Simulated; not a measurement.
# SrCo2As2: the cost of one run

Program: an electronic-structure code. Level of theory: DFT PBE, scalar-relativistic, plane waves, PAW. These are calculated values, not measurements.

## (1) The structure to begin with

It takes space group I4/mmm (No. 139, tetragonal). Conventional cell: a = 3.973 Å, b = 3.973 Å, c = 11.624 Å, α = 90.00°, β = 90.00°, γ = 90.00°. Around Sr (site symmetry 4/mmm) lie 8 As at 3.28 Å and 8 Co at 3.52 Å. Co (site symmetry -4m2) has 4 As at 2.33 Å as nearest neighbours. As (site symmetry 4mm) has 4 Co at 2.33 Å and 4 Sr at 3.28 Å as nearest neighbours.

Coordinates:

```cif
data_structure
_symmetry_space_group_name_H-M 'P 1'
_symmetry_Int_Tables_number 1
_cell_length_a 6.4553
_cell_length_b 6.4553
_cell_length_c 6.4553
_cell_angle_alpha 144.156
_cell_angle_beta 144.156
_cell_angle_gamma 51.595
_cell_volume 91.74
loop_
_atom_site_label
_atom_site_type_symbol
_atom_site_fract_x
_atom_site_fract_y
_atom_site_fract_z
_atom_site_occupancy
Sr1 Sr 0.00000 0.00000 0.00000 1
Co1 Co 0.75000 0.25000 0.50000 1
Co2 Co 0.25000 0.75000 0.50000 1
As1 As 0.35444 0.35444 0.00000 1
As2 As 0.64556 0.64556 0.00000 1
```

This cell comes from an earlier session at PBE: 18.348 Å³/atom at 0.01 GPa, on a 14×14×14 mesh.

## (2) Field gradients and densities at the nuclei

The input, input.yaml:

```yaml
crystal:
  lattice:
    - [-1.9864744961, 1.9864744961, 5.8119933451]
    - [1.9864744961, -1.9864744961, 5.8119933451]
    - [1.9864744961, 1.9864744961, -5.8119933451]
  atoms:
    - { symbol: Sr, position: [0.0, 0.0, 0.0] }
    - { symbol: Co, position: [0.75, 0.25, 0.5], spin: 0.57 }
    - { symbol: Co, position: [0.25, 0.75, 0.5], spin: 0.57 }
    - { symbol: As, position: [0.3544383549, 0.3544383549, 0.0] }
    - { symbol: As, position: [0.6455616451, 0.6455616451, 0.0] }
basis:
  ecutwfc: 420
  ecutrho_ratio: 4
kpoints:
  mp_grid: { grid: [14, 14, 14] }
hamiltonian:
  xc: pbe
scf:
  occupations: { method: gaussian, width: 0.05 }
  lower_state_search: "off"
output:
  forces: true
  stress: true
  eigenvalues: true
  populations: true
  efg:
    contact_densities: true
    quadrupole_moments_barn: { Sr: 0.305, Co: 0.42, As: 0.311 }
magnetization:
  spin_polarized: true
checkpoint:
  read: start.run
  write: ck
  compress: false
  write_wavefunctions: false
  write_every: 100000
```

start.run is the folder with the converged state of an earlier run on this cell.

On the command line:

```
dft run input.yaml --threads 1 --pin off --max-ram 2560MiB --backend cpu --events-out ev --progress --plain --runs-dir out
```

Q: Estimate wall time and peak memory on 1 thread of Intel Xeon 6975P-C (Granite Rapids), shared host.

About 54 s, with a peak of 1.4 GiB.
